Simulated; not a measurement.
# Mg3Ni2Se5: a trial structure relaxed, part 2 of 3

Aim: relax a trial structure of Mg3Ni2Se5 and see where it ends.

DFT PBE, scalar-relativistic, plane waves, PAW. The steps go on from the part before.

## Step 3: Rough relaxation on the coarse mesh

Contents of input.yaml:

```yaml
crystal:
  lattice:
    - [-1.95816979, 1.95816979, 13.84635138]
    - [1.95816979, -1.95816979, 13.84635138]
    - [1.95816979, 1.95816979, -13.84635138]
  atoms:
    - { symbol: Mg, position: [0.5, 0.5, 0.0] }
    - { symbol: Mg, position: [0.7, 0.7, 0.0] }
    - { symbol: Mg, position: [0.3, 0.3, 0.0] }
    - { symbol: Ni, position: [0.9, 0.9, 0.0], spin: 2.0 }
    - { symbol: Ni, position: [0.1, 0.1, 0.0], spin: 2.0 }
    - { symbol: Se, position: [0.0, 0.0, 0.0] }
    - { symbol: Se, position: [0.6, 0.6, 0.0] }
    - { symbol: Se, position: [0.2, 0.2, 0.0] }
    - { symbol: Se, position: [0.8, 0.8, 0.0] }
    - { symbol: Se, position: [0.4, 0.4, 0.0] }
basis:
  ecutwfc: 420
kpoints:
  mp_grid: { grid: [6, 6, 6] }
hamiltonian:
  xc: pbe
scf:
  occupations: { method: gaussian, width: 0.1 }
  lower_state_search: "off"
output:
  forces: true
  stress: true
  eigenvalues: true
  populations: true
magnetization:
  spin_polarized: true
relax:
  adjacent_minimum: "off"
  f_tol: 0.04
  max_steps: 70
  cell: { stress_tol: 0.4 }
```

The run is started by

```
dft run input.yaml --threads 4 --pin off --max-ram 8192MiB --backend cpu --events-out ev --progress --plain --runs-dir out
```

Output:

```text
Warning: RAYON_NUM_THREADS=4 ignored (pool sized by the plan → 4); use --threads N
basis.fft_grid_basis auto: the FFT boxes are laid along the combinations [[1, 0, 1], [0, 1, 1], [0, 0, 1]] of the cell's own vectors, 3.916, 3.916 and 14.121 Å long. The dense box has 27×27×96 points. Along the cell's own vectors, as sized, it would have 96×96×96, 12.64 times as many. Of the 16 symmetry operations that the crystal satisfies within crystal.symmetry.tolerance (time reversal apart; of a slab, those that keep its plane) the dense box along the cell's own vectors carries 16, and the one as laid loses 12 of those. basis.fft_grid_basis: typed keeps the cell's own vectors: state it where this run's energies or levels are differenced outside the engine with another run's, or held beside a run that keeps those vectors.
Engine: dft, x86_64-unknown-linux-gnu
Pseudopotentials: kind: paw
Pseudopotential: Mg, paw, valence charge 10, recommended cutoff 420 eV (normal), Mg.paw
Pseudopotential: Ni, paw, valence charge 18, recommended cutoff 420 eV (normal), Ni.paw
Pseudopotential: Se, paw, valence charge 16, recommended cutoff 420 eV (normal), Se.paw
Functional definition: PBE
  parameter kappa = 0.804
  parameter beta = 0.06672455060314922
  exchange = pbe_x(kappa = kappa, mu = beta*pi^2/3)
  correlation = pbe_c(beta = beta)
Crystal: 10 atoms, lattice volume = 212.371 Å³
Basis set: ecut = 420 eV, 4195 PW (Γ), FFT grids on a1+a3, a2+a3, a3, exchange–correlation on 54×54×192 points (8 copies of the dense FFT grid, shifted against one another)
Bands: 90, of which v1, the nominal top of the filled ones, is band 73 counted from 1 (72 counted from 0)
Symmetry: 16 space group operations
Space group: I4/mmm (ITA 139), of the structure as read, at distance tolerance 6.0e-5 Å
Magnetic group: BNS 139.531 (UNI 1191), of the structure as read, at distance tolerance 6.0e-5 Å
k-points: 30 of 216
Non-local potential: Mg, projectors of the file, l = 0: 3, l = 1: 2, l = 2: 1
Non-local potential: Ni, projectors of the file, l = 0: 3, l = 1: 2, l = 2: 3, l = 3: 1
Non-local potential: Se, projectors of the file, l = 0: 2, l = 1: 2, l = 2: 3, l = 3: 1
PAW form: soft (Blöchl's): semilocal exchange-correlation on the pseudo side does not see the compensation charge
PAW one-centre angular grid: Mg, 110 points (default); XC on 64 Gauss nodes
PAW one-centre angular grid: Ni, 590 points (default); XC on 64 Gauss nodes
PAW one-centre angular grid: Se, 590 points (default); XC on 64 Gauss nodes
Initial density: superposition of atomic densities (chi_scale 0.1, normalization cell, long waves kept (reshape's long-wave potential 0.64 eV rms))
Starting moments: Σ|m| = 4 μB on 2 of 10 sites
Initial wavefunctions: pseudopotential atomic-orbital guess
Functional: x = pbe(κ = 0.804, μ = 0.2195149727645171), c = pbe(β = 0.06672455060314922)
SCF iter   1: F=—  HF=-44812.021076 eV  |F-HF|=—  |Δ(HF+E_count)|=         —  Δρ=1.82e-1 (↑3.12e-2 ↓1.82e-1)  dr2=7.55e1  dr2_m=1.35e1  M=0.453 μB ∫|m|=0.509 μB  β_m=0.30  ethr=3.10e-3  ⟨swp⟩=6.5  Hψ=19256  notcnv=0  defer=38
preconditioner: auto → Kerker (q_TF=auto, 2.563 Å⁻¹)  [metal: Δε(μ)=0.004 eV  Ē_g=9.589 eV  σ=0.100 eV  W_gap=0.02  n_scr=62 (ndim 8)  ℏωp=19.1 eV  f_vac=0.000  D(μ)=6.53/eV (n_scr^D=54)]
spin=Collinear: Kerker preconditioning applied to the charge; magnetization (m = ρ↑ − ρ↓) channel mixes plain (no charge-response kernel on spin).
SCF iter   2: F=—  HF=-44804.107728 eV  |F-HF|=—  |Δ(HF+E_count)|=    7.91e0  Δρ=5.95e-2 (↑5.95e-2 ↓3.57e-2)  dr2=1.34e1  dr2_m=7.58e-1  M=3.470 μB ∫|m|=3.510 μB  β_m=0.30  ethr=3.10e-3  ⟨swp⟩=3.8  Hψ=12138  notcnv=0  defer=585
SCF iter   3: F=—  HF=-44802.812463 eV  |F-HF|=—  |Δ(HF+E_count)|=    1.30e0  Δρ=6.94e-2 (↑3.63e-2 ↓6.94e-2)  dr2=6.26e0  dr2_m=4.99e0  M=1.803 μB ∫|m|=1.894 μB  β_m=0.30  ethr=3.10e-3  ⟨swp⟩=2.6  Hψ=10834  notcnv=0  defer=575
SCF iter   4: F=—  HF=-44802.893300 eV  |F-HF|=—  |Δ(HF+E_count)|=   8.08e-2  Δρ=4.33e-2 (↑4.33e-2 ↓2.84e-2)  dr2=9.54e0  dr2_m=3.99e-1  M=3.802 μB ∫|m|=3.857 μB  β_m=0.30  ethr=3.10e-3  ⟨swp⟩=2.1  Hψ=7309  notcnv=0  defer=580
SCF iter   5: F=—  HF=-44802.692995 eV  |F-HF|=—  |Δ(HF+E_count)|=   2.00e-1  Δρ=3.65e-2 (↑3.65e-2 ↓1.96e-2)  dr2=6.06e0  dr2_m=4.22e-1  M=3.773 μB ∫|m|=3.823 μB  β_m=0.30  ethr=3.10e-3  ⟨swp⟩=1.9  Hψ=6497  notcnv=0  defer=570
Mixer restart at iter 5: flushing history
spin-set hold released at iteration 5 (the charge has settled, or the pull on large starting moments outlasts its swing): the magnetisation degrees of freedom join the quasi-Newton model from the next iteration; the mixer history was flushed
SCF iter   6: F=—  HF=-44802.452144 eV  |F-HF|=—  |Δ(HF+E_count)|=   2.41e-1  Δρ=3.94e-2 (↑2.24e-2 ↓3.94e-2)  dr2=8.96e-1  dr2_m=1.83e0  M=2.678 μB ∫|m|=2.721 μB  β_m=0.32  ethr=3.10e-3  ⟨swp⟩=2.3  Hψ=6224  notcnv=0  defer=570
SCF iter   7: F=—  HF=-44802.430156 eV  |F-HF|=—  |Δ(HF+E_count)|=   2.20e-2  Δρ=2.17e-2 (↑2.17e-2 ↓9.16e-3)  dr2=1.17e0  dr2_m=4.20e-1  M=3.087 μB ∫|m|=3.129 μB  β_m=0.14  ethr=6.14e-4  ⟨swp⟩=2.3  Hψ=10165  notcnv=0  defer=574
SCF iter   8: F=—  HF=-44802.427249 eV  |F-HF|=—  |Δ(HF+E_count)|=   2.91e-3  Δρ=1.75e-2 (↑1.62e-2 ↓1.75e-2)  dr2=4.72e-1  dr2_m=5.44e-1  M=2.700 μB ∫|m|=2.740 μB  β_m=0.19  ethr=6.14e-4  ⟨swp⟩=1.5  Hψ=5228  notcnv=0  defer=574
SCF iter   9: F=—  HF=-44802.464600 eV  |F-HF|=—  |Δ(HF+E_count)|=   3.74e-2  Δρ=1.19e-2 (↑1.19e-2 ↓1.10e-2)  dr2=3.69e-1  dr2_m=2.50e-1  M=2.547 μB ∫|m|=2.584 μB  β_m=0.47  ethr=3.23e-4  ⟨swp⟩=1.7  Hψ=5790  notcnv=0  defer=568
SCF iter  10: F=—  HF=-44802.492147 eV  |F-HF|=—  |Δ(HF+E_count)|=   2.75e-2  Δρ=8.85e-3 (↑3.09e-3 ↓8.85e-3)  dr2=3.35e-1  dr2_m=1.93e-2  M=2.181 μB ∫|m|=2.230 μB  β_m=0.67  ethr=2.53e-4  ⟨swp⟩=2.1  Hψ=8090  notcnv=0  defer=575
SCF iter  11: F=—  HF=-44802.468592 eV  |F-HF|=—  |Δ(HF+E_count)|=   2.36e-2  Δρ=4.66e-3 (↑1.54e-3 ↓4.66e-3)  dr2=6.89e-2  dr2_m=1.75e-2  M=2.075 μB ∫|m|=2.123 μB  β_m=0.83  ethr=2.29e-4  ⟨swp⟩=1.6  Hψ=5021  notcnv=0  defer=575
SCF iter  12: F=—  HF=-44802.467258 eV  |F-HF|=—  |Δ(HF+E_count)|=   1.33e-3  Δρ=4.93e-4 (↑4.93e-4 ↓3.75e-4)  dr2=2.56e-2  dr2_m=1.36e-4  M=2.151 μB ∫|m|=2.189 μB  β_m=0.88  ethr=4.72e-5  ⟨swp⟩=1.5  Hψ=5861  notcnv=0  defer=576
SCF iter  13: F=—  HF=-44802.463706 eV  |F-HF|=—  |Δ(HF+E_count)|=   3.55e-3  Δρ=1.32e-3 (↑2.57e-4 ↓1.32e-3)  dr2=3.31e-3  dr2_m=1.02e-3  M=2.149 μB ∫|m|=2.188 μB  β_m=0.94  ethr=1.76e-5  ⟨swp⟩=1.8  Hψ=5754  notcnv=0  defer=576
SCF iter  14: F=—  HF=-44802.463836 eV  |F-HF|=—  |Δ(HF+E_count)|=   1.29e-4  Δρ=3.30e-4 (↑2.26e-4 ↓3.30e-4)  dr2=1.12e-4  dr2_m=1.38e-4  M=2.158 μB ∫|m|=2.197 μB  β_m=0.97  ethr=2.27e-6  ⟨swp⟩=2.0  Hψ=7822  notcnv=0  defer=571
SCF iter  15: F=—  HF=-44802.463960 eV  |F-HF|=—  |Δ(HF+E_count)|=   1.24e-4  Δρ=4.56e-4 (↑1.57e-4 ↓4.56e-4)  dr2=5.93e-4  dr2_m=5.82e-5  M=2.171 μB ∫|m|=2.210 μB  β_m=0.97  ethr=7.66e-8  ⟨swp⟩=2.1  Hψ=9406  notcnv=0  defer=571
SCF iter  16: F=—  HF=-44802.463865 eV  |F-HF|=—  |Δ(HF+E_count)|=   9.48e-5  Δρ=2.23e-4 (↑5.52e-5 ↓2.23e-4)  dr2=1.17e-4  dr2_m=1.44e-5  M=2.170 μB ∫|m|=2.208 μB  β_m=0.99  ethr=7.66e-8  ⟨swp⟩=2.0  Hψ=9258  notcnv=0  defer=571
SCF iter  17: F=—  HF=-44802.463861 eV  |F-HF|=—  |Δ(HF+E_count)|=   3.91e-6  Δρ=4.14e-5 (↑1.88e-5 ↓4.14e-5)  dr2=3.41e-6  dr2_m=3.42e-7  M=2.172 μB ∫|m|=2.211 μB  β_m=0.82  ethr=7.66e-8  ⟨swp⟩=2.0  Hψ=5535  notcnv=0  defer=571
SCF iter  18: F=—  HF=-44802.463977 eV  |F-HF|=—  |Δ(HF+E_count)|=   1.15e-4  Δρ=2.18e-5 (↑1.22e-5 ↓2.18e-5)  dr2=2.45e-6  dr2_m=1.06e-7  M=2.172 μB ∫|m|=2.210 μB  β_m=0.77  ethr=2.33e-9  ⟨swp⟩=2.0  Hψ=9254  notcnv=0  defer=573
SCF iter  19: F=—  HF=-44802.463976 eV  |F-HF|=—  |Δ(HF+E_count)|=   2.12e-7  Δρ=5.16e-6 (↑5.16e-6 ↓3.97e-6)  dr2=3.64e-7  dr2_m=6.24e-9  M=2.172 μB ∫|m|=2.210 μB  β_m=0.88  ethr=1.68e-9  ⟨swp⟩=1.9  Hψ=5105  notcnv=0  defer=573
iter 20 did not close the SCF: its close was put off for a magnetic moment that had not settled (scf_convergence_deferred on its scf_iter line)
SCF iter  20: F=-44802.463976 eV  HF=-44802.463976 eV  |F-HF|=7.27e-8  |Δ(HF+E_count)|=   3.49e-8  Δρ=5.59e-6 (↑1.63e-6 ↓5.59e-6)  dr2=8.95e-8  dr2_m=1.18e-8  M=2.172 μB ∫|m|=2.210 μB  β_m=0.88  ethr=6.85e-11  ⟨swp⟩=10.5  Hψ=28538  notcnv=0
iter 21 did not close the SCF: its close was put off until two iterations running show no level that it waits for move by more than its bar (scf_convergence_deferred on its scf_iter line)
SCF iter  21: F=-44802.463976 eV  HF=-44802.463976 eV  |F-HF|=2.92e-8  |Δ(HF+E_count)|=   3.78e-9  Δρ=2.07e-6 (↑6.90e-7 ↓2.07e-6)  dr2=3.07e-8  dr2_m=1.65e-9  M=2.171 μB ∫|m|=2.210 μB  β_m=0.86  ethr=6.13e-11  ⟨swp⟩=2.5  Hψ=16823  notcnv=0
SCF iter  22: F=-44802.463976 eV  HF=-44802.463976 eV  |F-HF|=2.93e-9  |Δ(HF+E_count)|=   5.94e-9  Δρ=8.00e-7 (↑5.69e-7 ↓8.00e-7)  dr2=2.66e-9  dr2_m=1.38e-10  M=2.171 μB ∫|m|=2.210 μB  ethr=2.10e-11  ⟨swp⟩=2.2  Hψ=15245  notcnv=0
SCF 1 converged in 22 iterations: F = -44802.463976 eV  dr2 = 2.66e-9
relax step   1: F+E_penalty+E_count = -44802.46397625 eV  Δ(F+E_penalty+E_count) = +0.000e0 eV  max|allowed force component| = 5.987e-1 eV/Å  Δτ_max = 0.0000 Å  P = -6.337 GPa  Ω = 212.371 Å³  (22 SCF iters, dr2 threshold 1.00e-7 eV, accepted)
[... 29 lines left out ...]
relax step   2: F+E_penalty+E_count = -44803.17295234 eV  Δ(F+E_penalty+E_count) = -7.090e-1 eV  max|allowed force component| = 9.873e-2 eV/Å  Δτ_max = 0.1381 Å  P = +0.831 GPa  Ω = 184.481 Å³  energy of the carried Pulay correction = +2.838e-3 eV  (18 SCF iters, dr2 threshold 1.00e-6 eV, accepted)
[... 22 lines left out ...]
relax step   3: F+E_penalty+E_count = -44803.18259040 eV  Δ(F+E_penalty+E_count) = -9.638e-3 eV  max|allowed force component| = 3.371e-2 eV/Å  Δτ_max = 0.0355 Å  P = -0.259 GPa  Ω = 187.304 Å³  energy of the carried Pulay correction = +2.532e-3 eV  (13 SCF iters, dr2 threshold 1.00e-6 eV, accepted)
[... 17 lines left out ...]
relax step   4: F+E_penalty+E_count = -44803.18414032 eV  Δ(F+E_penalty+E_count) = -1.550e-3 eV  max|allowed force component| = 1.469e-2 eV/Å  Δτ_max = 0.0068 Å  P = -0.015 GPa  Ω = 186.608 Å³  energy of the carried Pulay correction = +2.607e-3 eV  (10 SCF iters, dr2 threshold 6.05e-7 eV, accepted)
[... 17 lines left out ...]
relax step   5: F+E_penalty+E_count = -44803.18069856 eV  Δ(F+E_penalty+E_count) = +3.442e-3 eV  max|allowed force component| = 1.476e-2 eV/Å  Δτ_max = 0.0000 Å  P = -0.008 GPa  Ω = 186.608 Å³  stress off target by 9.36e-2 GPa  SCF on the basis re-selected at this cell (its energy is not comparable with the rows above)  (9 SCF iters)
basis re-selected at this cell: Δ(F+E_penalty+E_count) = +3.442e-3 eV, ΔP = +0.007 GPa vs the last step (what re-selecting the basis moved, of the pressure what is left beyond the Pulay correction that the steps carried, after the strain that the cell walked since its last selection, with what the two solves' SCF thresholds leave and, on support functions, any second-order correction that the steps lacked; it is no measure of the basis error at this ecutwfc). The dense FFT grid was sized anew with the basis: this SCF ran on 27×27×90 points, the steps before it on 27×27×96, so part of this shift can come from that change (see relax.cell in the input reference). This SCF's stress stands 9.36e-2 GPa from its target on what of the cell is left free (relax.cell.stress_tol is 4.00e-1 GPa) and its largest allowed force component is 1.48e-2 eV/Å (relax.f_tol is 4.00e-2 eV/Å): within both
SCF converged after 9 iterations
Magnetization: 0.3274 μB (73.1637 up, 72.8363 down)
Absolute magnetization: 0.3454 μB (∫|ρ↑−ρ↓|, with the PAW one-centre terms)
Spin contamination: 0.0072 ħ² per cell (⟨S²⟩ above its minimum at these occupations)
Per-site moments (μB) at R_I (Å): [(0.0003263456288531057, 1.0750330788420062), (0.001316361198158105, 1.0922519603119276), (0.0013163611981586193, 1.0922519603119292), (0.13462194666682836, 1.0472199624205212), (0.1346219466668289, 1.0472199624205263), (0.0012264922475007844, 1.0613294419860304), (0.003479213955555085, 1.0750330788420062), (0.009715013703156975, 1.0472199624205263), (0.00971501370315672, 1.0472199624205212), (0.0034792139555552114, 1.0750330788420062)]
Free energy (F): -44803.180699 eV
Harris-Foulkes:  -44803.180699 eV  (|F-HF|=8.15e-10)
Internal energy: -44803.154509 eV  (E = F + TS)
E sigma→0 (E₀):  -44803.167604 eV
Entropy (-TS):   -0.026189 eV (-2.619 meV/atom)
Fermi energy:    9.906977 eV
--- Per-component energies (eV) ---
  E_band       = -3546.589477
  E_kinetic    = 1391.508916
  E_local      = -25101.295875  (includes V_loc(G=0)·N_el)
  E_nonlocal   = -1402.743202
  E_hartree    = 11229.114378
  E_xc         = -778.135268
  E_vxc        = -822.684895  (∫ρ·V_xc dr)
  E_paw        = -13709.575983  (= ΣΔE_a)
  E_vpaw       = -69.602290  (= ΣTr[D̂ρ^β])
  E_aug_tail   = -0.001918  (compensation charges beyond the density's cutoff)
  E_ewald      = -16432.025559
  E_smearing   = -0.026189  (= −TS)
  E_closure    = -0.000000  (closes the sum)
  Σ components = -44803.180699   (vs F -44803.180699, Δ=0.00e0)
--- Forces (eV/Å), atoms counted from 1 ---
  atom   1  Mg    -0.00000000     0.00000000     0.00000000
  atom   2  Mg    -0.00000000     0.00000000     0.01476434
  atom   3  Mg     0.00000000    -0.00000000    -0.01476434
  atom   4  Ni     0.00000000    -0.00000000    -0.00103409
  atom   5  Ni    -0.00000000     0.00000000     0.00103409
  atom   6  Se     0.00000000    -0.00000000    -0.00000000
  atom   7  Se     0.00000000    -0.00000000    -0.00595905
  atom   8  Se    -0.00000000    -0.00000000     0.00327270
  atom   9  Se     0.00000000     0.00000000    -0.00327270
  atom  10  Se     0.00000000     0.00000000     0.00595905
  max |Σ_I F_I| component: 2.60e-18 eV/Å
--- Stress (GPa, compression-positive) ---
        0.035093      -0.000000       0.000000
       -0.000000       0.035093      -0.000000
        0.000000      -0.000000      -0.093579
  P = ⅓ Tr σ = -0.0078 GPa (-0.078 kbar)
--- Band table (eV; the first three rows and the last of 60) ---
  k-point 0 ↑: bands = ["-92.7121", "-92.7121", "-66.0810", "-66.0809", "-65.7224", "-53.1715", "-53.1715", "-53.1119", "-53.1119", "-53.1119", "-53.1119", "-37.5977", "-37.5977", "-37.5967", "-37.5967", "-37.5140", "-37.5140", "-37.5140", "-37.5140", "-37.4931", "-37.4929", "-37.3579", "-37.3526", "-37.3526", "-37.3329", "-37.3329", "-37.3327", "-37.3327", "-37.3267", "-37.3267", "-37.3012", "-37.3011", "-37.2942", "-37.2941", "-37.2577", "-37.2504", "-32.8424", "-32.8403", "-32.8325", "-32.8325", "-32.8316", "-32.8316", "-32.4789", "-32.4789", "-32.4740", "-4.1477", "-3.7173", "-3.5886", "-2.7354", "-2.5949", "4.8344", "5.0590", "6.4116", "6.9653", "7.4030", "7.4030", "7.4918", "7.4918", "7.8679", "7.8679", "8.3702", "8.3828", "8.5748", "8.5748", "8.6274", "8.6286", "8.9815", "9.0125", "9.0125", "9.2305", "9.3146", "9.3146", "9.5057", "9.5148", "9.5148", "11.6083", "11.6463", "12.3725", "13.5880", "14.2953", "14.4673", "14.7679", "14.9231", "16.2630", "17.0636", "17.1072", "17.4615", "17.4615", "18.4576", "18.6918"]
[... 3 lines left out ...]
--- Relaxed structure (4 steps of the walk, 4 accepted, 1 SCFs on fresh bases) ---
  F+E_penalty+E_count = -44803.18069856 eV   max|allowed force component| = 1.476e-2 eV/Å   (the final SCF, on the basis selected at the relaxed cell)
  cell:  # Å, volume = 186.6079 Å³
    - [-1.8816029814948068, 1.8816029814948065, 13.17692386096269]
    - [1.8816029814948068, -1.8816029814948065, 13.17692386096269]
    - [1.8816029814948068, 1.8816029814948065, -13.17692386096269]
  atoms:
    - { symbol: Mg, position: [0.49999999999999994, 0.49999999999999994, 2.8678797133568663e-36] }
    - { symbol: Mg, position: [0.699364601054886, 0.699364601054886, 4.963674782852268e-35] }
    - { symbol: Mg, position: [0.3006353989451138, 0.3006353989451138, 5.598935868439987e-35] }
    - { symbol: Ni, position: [0.9023702388164173, 0.9023702388164173, 6.309817470240195e-35] }
    - { symbol: Ni, position: [0.09762976118358246, 0.09762976118358246, 2.4086636963835886e-35] }
    - { symbol: Se, position: [-1.0492518001739263e-19, -1.0492518001739266e-19, -6.166307964360199e-35] }
    - { symbol: Se, position: [0.5988903337642242, 0.5988903337642242, 4.904029540535693e-36] }
    - { symbol: Se, position: [0.1939616170552882, 0.1939616170552882, -6.616171261951401e-36] }
    - { symbol: Se, position: [0.806038382944712, 0.806038382944712, 6.204832406436905e-36] }
    - { symbol: Se, position: [0.4011096662357757, 0.4011096662357757, 6.594634525767007e-36] }
--- Löwdin populations: 10 sites ---
  site symbol       q [e]    m [muB]
     0     Mg      8.5548     0.0003
     1     Mg      8.5746     0.0009
     2     Mg      8.5746     0.0009
     3     Ni     17.4286     0.1340
     4     Ni     17.4286     0.1340
     5     Se     16.9631    -0.0002
     6     Se     16.7254     0.0069
     7     Se     17.1204     0.0200
     8     Se     17.1204     0.0200
     9     Se     16.7254     0.0069
  spilling = 0.005370 (of n_electrons = 146.000000)
```

Run time: 9.8 min. Hardware: 4 threads of Intel Xeon at 2.50GHz (Skylake/Cascade Lake), shared host; peak memory 1.3 GiB.

Step by step:

| step | energy from step 1 (eV/cell) | largest force component (eV/Å) | pressure (GPa) | volume (Å³) |
| --- | --- | --- | --- | --- |
| 1 | 0.0000 | 0.5987 | -6.34 | 212.37 |
| 2 | -0.7090 | 0.0987 | 0.83 | 184.48 |
| 3 | -0.7186 | 0.0337 | -0.26 | 187.30 |
| 4 | -0.7202 | 0.0147 | -0.02 | 186.61 |
| 5 | -0.7167 | 0.0148 | -0.01 | 186.61 |

Step 1 is the start. Step 5 repeats the geometry before it on a plane-wave basis chosen anew for that cell, so its energy need not be comparable with the rows above.

Lengths and angles in the start's conventional setting:

|  | before | after | change |
| --- | --- | --- | --- |
| a (Å) | 3.916 | 3.763 | -3.9 % |
| b (Å) | 3.916 | 3.763 | -3.9 % |
| c (Å) | 27.693 | 26.354 | -4.8 % |
| volume (Å³/atom) | 21.24 | 18.66 | -12.1 % |
| shortest distance (Å) | 2.769 | 2.539 | -8.3 % |
| space group (0.01 Å) | I4/mmm | I4/mmm | same |

Forces and stress were held to the start's 16 operations: a distortion of lower symmetry was not tested.

Site by site:

```tsv
atom	moment in the atom's sphere (μB)	Löwdin electrons
Mg1	0.00	8.55
Mg2	0.00	8.57
Mg3	0.00	8.57
Ni4	0.13	17.43
Ni5	0.13	17.43
Se6	0.00	16.96
Se7	0.00	16.73
Se8	0.01	17.12
Se9	0.01	17.12
Se10	0.00	16.73
```

The Löwdin counts miss 0.78 of the 146 electrons, which the atomic orbitals do not span, so they are no charges.

[end of part 2 of 3]
